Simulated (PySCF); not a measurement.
# C5HClF4: runs on many settings, part 2 of 2

PySCF 2.14.0. Atoms count from 0.

### 5 Spin-spin couplings: PBE0/def2-SVP

The job: settings as JSON, then the geometry in Å.

```
{"job": {"kind": "j", "xc": "PBE0", "basis": "def2-SVP", "scf": {"level_shift": 0.9, "max_cycle": 55}}, "charge": 0, "multiplicity": 1}
F      0.370188     2.644877    -0.016332
C      0.286490     1.353561    -0.000900
C     -0.501230     0.292002    -0.041715
C     -1.842055    -0.317491    -0.132557
F     -1.973769    -1.073400    -1.232914
F     -2.099338    -1.114544     0.914440
F     -2.810932     0.604085    -0.172622
C      0.967305     0.086704     0.069785
C      2.020330    -0.686031     0.156595
Cl     3.615189    -0.025896     0.260663
H      1.973248    -1.761196     0.169594
```

Level: PBE0/def2-SVP indirect spin-spin coupling, non-relativistic, gas phase.

Output:

```text
final grid: 119576 points
cycle   1  E = -1048.7147351812  dE =  2.338e+00  |g| = 1.472e+00  |ddm| = 3.789e+00
cycle   2  E = -1049.1797262111  dE = -4.650e-01  |g| = 5.314e-01  |ddm| = 1.371e+00
cycle   3  E = -1049.2267146756  dE = -4.699e-02  |g| = 1.851e-01  |ddm| = 5.297e-01
cycle   4  E = -1049.2350995111  dE = -8.385e-03  |g| = 8.488e-02  |ddm| = 2.748e-01
cycle   5  E = -1049.2374560549  dE = -2.357e-03  |g| = 3.674e-02  |ddm| = 1.219e-01
cycle   6  E = -1049.2381138395  dE = -6.578e-04  |g| = 2.108e-02  |ddm| = 6.184e-02
cycle   7  E = -1049.2383500502  dE = -2.362e-04  |g| = 1.251e-02  |ddm| = 4.001e-02
cycle   8  E = -1049.2384391225  dE = -8.907e-05  |g| = 7.718e-03  |ddm| = 2.702e-02
cycle   9  E = -1049.2384747862  dE = -3.566e-05  |g| = 4.902e-03  |ddm| = 1.802e-02
cycle  10  E = -1049.2384894763  dE = -1.469e-05  |g| = 3.242e-03  |ddm| = 1.199e-02
cycle  11  E = -1049.2384960036  dE = -6.527e-06  |g| = 2.182e-03  |ddm| = 7.874e-03
cycle  12  E = -1049.2384989166  dE = -2.913e-06  |g| = 1.541e-03  |ddm| = 5.069e-03
cycle  13  E = -1049.2385003017  dE = -1.385e-06  |g| = 1.121e-03  |ddm| = 3.300e-03
cycle  14  E = -1049.2385010014  dE = -6.997e-07  |g| = 8.058e-04  |ddm| = 2.174e-03
cycle  15  E = -1049.2385013464  dE = -3.450e-07  |g| = 6.067e-04  |ddm| = 1.402e-03
cycle  16  E = -1049.2385015299  dE = -1.835e-07  |g| = 4.483e-04  |ddm| = 9.317e-04
cycle  17  E = -1049.2385016244  dE = -9.449e-08  |g| = 3.434e-04  |ddm| = 6.296e-04
cycle  18  E = -1049.2385016751  dE = -5.077e-08  |g| = 2.673e-04  |ddm| = 4.287e-04
cycle  19  E = -1049.2385017038  dE = -2.866e-08  |g| = 2.046e-04  |ddm| = 2.993e-04
cycle  20  E = -1049.2385017196  dE = -1.582e-08  |g| = 1.590e-04  |ddm| = 2.123e-04
cycle  21  E = -1049.2385017286  dE = -9.008e-09  |g| = 1.225e-04  |ddm| = 1.522e-04
cycle  22  E = -1049.2385017338  dE = -5.128e-09  |g| = 9.386e-05  |ddm| = 1.106e-04
cycle  23  E = -1049.2385017367  dE = -2.915e-09  |g| = 7.217e-05  |ddm| = 8.107e-05
cycle  24  E = -1049.2385017384  dE = -1.681e-09  |g| = 5.529e-05  |ddm| = 6.002e-05
cycle  25  E = -1049.2385017393  dE = -9.595e-10  |g| = 4.235e-05  |ddm| = 4.460e-05
cycle  26  E = -1049.2385017399  dE = -5.634e-10  |g| = 3.257e-05  |ddm| = 3.344e-05
cycle  27  E = -1049.2385017402  dE = -3.195e-10  |g| = 2.514e-05  |ddm| = 2.529e-05
level shift removed, Fock matrix diagonalised once more
converged SCF energy = -1049.2385017402

Indirect spin-spin couplings (Hz)
  i      j    bonds     total        FC       PSO       DSO        SD
  0 F    1 C    1   -714.500  -667.735   -36.581     1.017   -11.201
  0 F    2 C    2     33.753    50.174   -25.643    -0.318     9.541
  0 F    3 C    3     -6.028    -5.837    -0.625    -0.046     0.480
  0 F    4 F    4     33.287    36.352     5.412    -0.795    -7.682
  0 F    5 F    4     31.417    33.679     6.200    -0.830    -7.631
  0 F    6 F    4     10.949    10.834     0.073    -0.008     0.050
  0 F    7 C    2     33.312    34.588    -1.092    -0.261     0.077
  0 F    8 C    3    -14.553   -11.518    -1.145    -0.212    -1.678
  0 F   10 H    4     10.380    11.801    -0.294    -1.334     0.207
  1 C    4 F    3     30.329    31.301     1.611    -0.156    -2.426
  1 C    5 F    3     30.995    31.572     1.860    -0.167    -2.270
  1 C    6 F    3     10.134    10.255    -0.681     0.055     0.506
  1 C   10 H    3     17.660    18.104    -0.093    -0.351         -
  2 C    4 F    2     84.235    83.197    -1.063     0.221     1.881
  2 C    5 F    2     86.253    85.150    -1.009     0.221     1.891
  2 C    6 F    2     90.474    90.442    -0.294     0.207     0.120
  2 C   10 H    3      4.088     4.138    -0.023    -0.028         -
  3 C    4 F    1   -391.782  -371.490   -28.594     1.495     6.806
  3 C    5 F    1   -391.189  -370.767   -28.696     1.496     6.779
  3 C    6 F    1   -394.912  -373.899   -29.054     1.501     6.539
  3 C   10 H    4      2.349     2.311    -0.052     0.090         -
  4 F    5 F    2    404.409   353.527     1.563    -0.199    49.518
  4 F    6 F    2    374.275   333.950    -7.078    -0.213    47.616
  4 F    7 C    3     -8.822    -8.687    -0.256     0.017     0.103
  4 F    8 C    4     10.709    11.101     0.249    -0.003    -0.638
  4 F   10 H    5     -2.915    -3.271    -0.014     0.249     0.121
  5 F    6 F    2    368.653   328.758    -7.241    -0.216    47.353
  5 F    7 C    3     -7.618    -7.522    -0.249     0.028     0.125
  5 F    8 C    4      9.772    10.199     0.237     0.006    -0.670
  5 F   10 H    5     -2.617    -2.999    -0.071     0.304     0.149
  6 F    7 C    3     21.265    20.302     0.253    -0.234     0.944
  6 F    8 C    4      0.848     0.427     0.152    -0.210     0.478
  6 F   10 H    5      0.744     1.059     0.460    -0.806     0.031
  7 C   10 H    2      3.171     4.261    -0.819    -0.270         -
  8 C   10 H    1    267.965   267.210    -0.317     1.072         -
```

It took 58 s on 1 thread of Intel Xeon Platinum 8259CL at 2.50GHz, shared host; peak memory 0.81 GiB.

Despite a large level shift, the SCF converged in 27 cycles.

This basis has no tight s functions, so the Fermi-contact terms are rough.

Beyond four bonds or across contacts, the largest of 1 Hz or more: F4–H10 -2.9 Hz, F5–H10 -2.6 Hz.

Couplings of 1 Hz or more over one to four bonds, nine at most for each number, with means over like pairs (isotopes 13C, 19F, 1H):

| pair | bonds | J (Hz) | Fermi contact (Hz) | dihedral (°) |
| --- | --- | --- | --- | --- |
| F0–C1 | 1 | -714.5 | -667.7 | – |
| C3–F4 | 1 | -392.6 | -372.1 | – |
| C8–H10 | 1 | 268.0 | 267.2 | – |
| F4–F5 | 2 | 382.4 | 338.7 | – |
| C2–F4 | 2 | 87.0 | 86.3 | – |
| F0–C2 | 2 | 33.8 | 50.2 | – |
| F0–C7 | 2 | 33.3 | 34.6 | – |
| C7–H10 | 2 | 3.2 | 4.3 | – |
| C1–F4 | 3 | 23.8 | 24.4 | – |
| C1–H10 | 3 | 17.7 | 18.1 | -180 |
| F0–C8 | 3 | -14.6 | -11.5 | 0 |
| F0–C3 | 3 | -6.0 | -5.8 | 0 |
| C2–H10 | 3 | 4.1 | 4.1 | 0 |
| F4–C7 | 3 | 1.6 | 1.4 | – |
| F0–F4 | 4 | 25.2 | 27.0 | – |
| F0–H10 | 4 | 10.4 | 11.8 | – |
| F4–C8 | 4 | 7.1 | 7.2 | – |
| C3–H10 | 4 | 2.3 | 2.3 | – |

Means hide unlike values in this fixed geometry: C1–F4 from 10.1 to 31.0 Hz; F4–C7 from -8.8 to 21.3 Hz; F0–F4 from 10.9 to 33.3 Hz. They hold only if the pairs exchange fast.

The spin-dipole term was solved for some atoms only; pairs without it lack that part.

The response was solved for the nuclei of F, H alone, so couplings that need other nuclei can be missing.

Quadrupole couplings from the field gradients of the same density:

| atom | isotope | eQq/h (MHz) | η |
| --- | --- | --- | --- |
| Cl9 | 35Cl | -69.9 | 0.04 |

Joined with the shifts from before (PBE0/pcSseg-1, unscaled), the couplings predict the line list below for 300 MHz. Couplings to quadrupolar nuclei are left out.

¹H NMR δ 5.35 (dq, J = 10.4, 1.6 Hz, 1H).

### 6 Spin-spin couplings: PBE0/6-311G**

Settings changed since step 5:

```diff
@@ -1,2 +1,2 @@
-{"job": {"kind": "j", "xc": "PBE0", "basis": "def2-SVP", "scf": {"level_shift": 0.9, "max_cycle": 55}}, "charge": 0, "multiplicity": 1}
+{"job": {"kind": "j", "xc": "PBE0", "basis": "6-311G**", "scf": {"max_cycle": 61}}, "charge": -2, "multiplicity": 1}
 F      0.370188     2.644877    -0.016332
```

Level: PBE0/6-311G** indirect spin-spin coupling, non-relativistic, gas phase.

Output:

```text
final grid: 119576 points
cycle   1  E = -1049.4660783755  dE =  2.435e+00  |g| = 1.085e+00  |ddm| = 3.767e+00
cycle   2  E = -1048.8145127107  dE =  6.516e-01  |g| = 1.692e+00  |ddm| = 1.547e+01
cycle   3  E = -1049.4731720126  dE = -6.587e-01  |g| = 8.636e-01  |ddm| = 1.548e+01
cycle   4  E = -1049.6817168594  dE = -2.085e-01  |g| = 2.346e-01  |ddm| = 1.030e+00
cycle   5  E = -1049.6952881662  dE = -1.357e-02  |g| = 1.562e-01  |ddm| = 4.412e-01
cycle   6  E = -1049.7024319302  dE = -7.144e-03  |g| = 4.901e-02  |ddm| = 3.600e-01
cycle   7  E = -1049.7029074974  dE = -4.756e-04  |g| = 2.257e-02  |ddm| = 1.364e-01
cycle   8  E = -1049.7031219578  dE = -2.145e-04  |g| = 9.055e-03  |ddm| = 2.052e-01
cycle   9  E = -1049.7033028956  dE = -1.809e-04  |g| = 9.525e-03  |ddm| = 2.564e-01
cycle  10  E = -1049.7033252327  dE = -2.234e-05  |g| = 9.252e-03  |ddm| = 2.457e-02
cycle  11  E = -1049.7031028766  dE =  2.224e-04  |g| = 8.127e-03  |ddm| = 3.136e-01
cycle  12  E = -1049.7029422795  dE =  1.606e-04  |g| = 7.921e-03  |ddm| = 4.885e-01
cycle  13  E = -1049.7029584514  dE = -1.617e-05  |g| = 3.560e-03  |ddm| = 4.075e-02
cycle  14  E = -1049.7029599096  dE = -1.458e-06  |g| = 2.838e-03  |ddm| = 2.198e-02
cycle  15  E = -1049.7029625501  dE = -2.640e-06  |g| = 5.713e-04  |ddm| = 1.472e-02
cycle  16  E = -1049.7029626437  dE = -9.364e-08  |g| = 1.183e-04  |ddm| = 7.266e-03
cycle  17  E = -1049.7029626485  dE = -4.772e-09  |g| = 7.636e-05  |ddm| = 2.166e-03
cycle  18  E = -1049.7029626485  dE = -7.776e-11  |g| = 1.154e-05  |ddm| = 1.355e-03
converged SCF energy = -1049.7029626485

Indirect spin-spin couplings (Hz)
  i      j    bonds     total        FC       PSO       DSO        SD
  0 F    1 C    1 -13836.377 -5192.193   -21.692     1.065 -8623.556
  0 F    2 C    2   -523.765    -5.561   -17.746    -0.286  -500.172
  0 F    3 C    3    321.930   204.005    -2.431    -0.047   120.403
  0 F    4 F    4   -520.053  -907.453     9.300    -0.812   378.912
  0 F    5 F    4  -1803.038 -2050.228     5.124    -0.847   242.913
  0 F    6 F    4    774.336    60.692    60.008     0.009   653.628
  0 F    7 C    2   8940.090  3129.676   -14.942    -0.261  5825.616
  0 F    8 C    3   2568.609   -22.575    35.767    -0.207  2555.625
  0 F   10 H    4   -887.432 -1087.060   -42.621    -1.330   243.579
  1 C    4 F    3   -576.467  -705.267    -0.771    -0.151   129.722
  1 C    5 F    3  -1514.642 -1587.340    -2.513    -0.162    75.373
  1 C    6 F    3    331.575    47.284    36.456     0.071   247.764
  1 C   10 H    3   -837.115  -833.975    -2.805    -0.334         -
  2 C    4 F    2    126.401   119.833     7.375     0.205    -1.013
  2 C    5 F    2    126.845   121.406     5.698     0.207    -0.465
  2 C    6 F    2     90.502    67.042    17.289     0.217     5.954
  2 C   10 H    3     -1.123     4.412    -5.531    -0.004         -
  3 C    4 F    1   -258.031  -270.492     4.610     1.506     6.345
  3 C    5 F    1   -214.905  -229.081     4.756     1.510     7.910
  3 C    6 F    1   -266.830  -272.526    -8.276     1.545    12.428
  3 C   10 H    4     32.371    36.518    -4.244     0.096         -
  4 F    5 F    2   -487.996  -260.953  -165.410    -0.154   -61.478
  4 F    6 F    2    148.004   119.186    -6.415    -0.184    35.416
  4 F    7 C    3    373.071   445.597     9.742     0.017   -82.285
  4 F    8 C    4   -113.776   -29.450   -24.307     0.004   -60.024
  4 F   10 H    5   -158.402  -161.140    12.291     0.270    -9.822
  5 F    6 F    2    -68.604  -105.470     7.428    -0.189    29.627
  5 F    7 C    3    988.601  1023.929    10.381     0.028   -45.737
  5 F    8 C    4    -60.871    11.364   -24.832     0.013   -47.416
  5 F   10 H    5   -361.394  -361.878    12.246     0.326   -12.088
  6 F    7 C    3   -207.214   -10.343   -20.768    -0.237  -175.866
  6 F    8 C    4    -85.141     1.153     5.151    -0.208   -91.236
  6 F   10 H    5     -3.570    10.062     1.581    -0.807   -14.406
  7 C   10 H    2    553.846   558.107    -4.033    -0.228         -
  8 C   10 H    1    181.497   164.200    16.058     1.240         -
```

Wall time 76 s (1 thread of Intel Xeon Platinum 8259CL at 2.50GHz, shared host); peak memory 0.89 GiB.

It converged, yet the result is unsound: the charge was changed to -2, at the geometry of the original; the reference is near a triplet instability, so Fermi-contact and spin-dipole terms are unreliable. Its HOMO lies at 9.23 eV, against -6.71 eV in step 5 (PBE0/def2-SVP); above zero, the added electrons are held by the basis alone.

### 7 What came out

This closing draws on all 2 parts.

```
                                                                  quantity                                            value
                                    ¹³C shifts against TMS (PBE0/pcSseg-1)             159.8, 126.2, 121.9, 105.3, 90.4 ppm
                                     ¹H shifts against TMS (PBE0/pcSseg-1)                                         5.35 ppm
 ¹⁹F shifts against CFCl3 (PBE0/pcSseg-1, means over atoms taken as alike)                                -71.3, -106.7 ppm
                                   ³⁵Cl shifts against HCl (PBE0/pcSseg-1)                                          144 ppm
potential on the surface of density 0.002 e/bohr³, 1st and 99th percentile                               -0.53 V and 1.41 V
                                           lowest singlet (PBE0/def2-SVPD)                      4.22 eV (294 nm), f = 0.066
                                  brightest single state of those computed                      state 6, 6.93 eV, f = 0.416
                                                            lowest triplet                                          3.08 eV
                             largest coupling of the table (PBE0/def2-SVP)                         ¹J(F,C) F0–C1, -714.5 Hz
                                             property runs in this session  5, of which 1 failed and 1 gave unsound results
```

Single values in the summary come from the first sound run of each kind (PBE0/pcSseg-1; PBE0/def2-SVPD; PBE0/def2-SVP), which need not be the best level. At PBE0/pcSseg-1: Shielding is most anisotropic at F0 (span 401 ppm, paramagnetic term -190 ppm). At PBE0/pcSseg-1, counted by nearest atom on the grid, the HOMO lies on C8 29 %; Cl9 26 %, the LUMO on C1, C2 about 33 % each; F0 7 %. The lowest singlet, at 4.22 eV, is HOMO→LUMO 0.98 and is bright; of the 6 states computed, the strongest absorption comes from state 6 at 6.93 eV (the last computed, so partners may be missing). The lowest triplet lies 1.14 eV below the lowest singlet (triplets in Tamm-Dancoff, singlets in full TDDFT). In the run at PBE0/def2-SVP, the largest coupling of the table is F0–C1, -714.5 Hz, of which the Fermi-contact term gives -667.7 Hz. Density functionals describe couplings to fluorine poorly, F–F couplings above all, so those rows are rough. Couplings from bases without tight functions are rough.
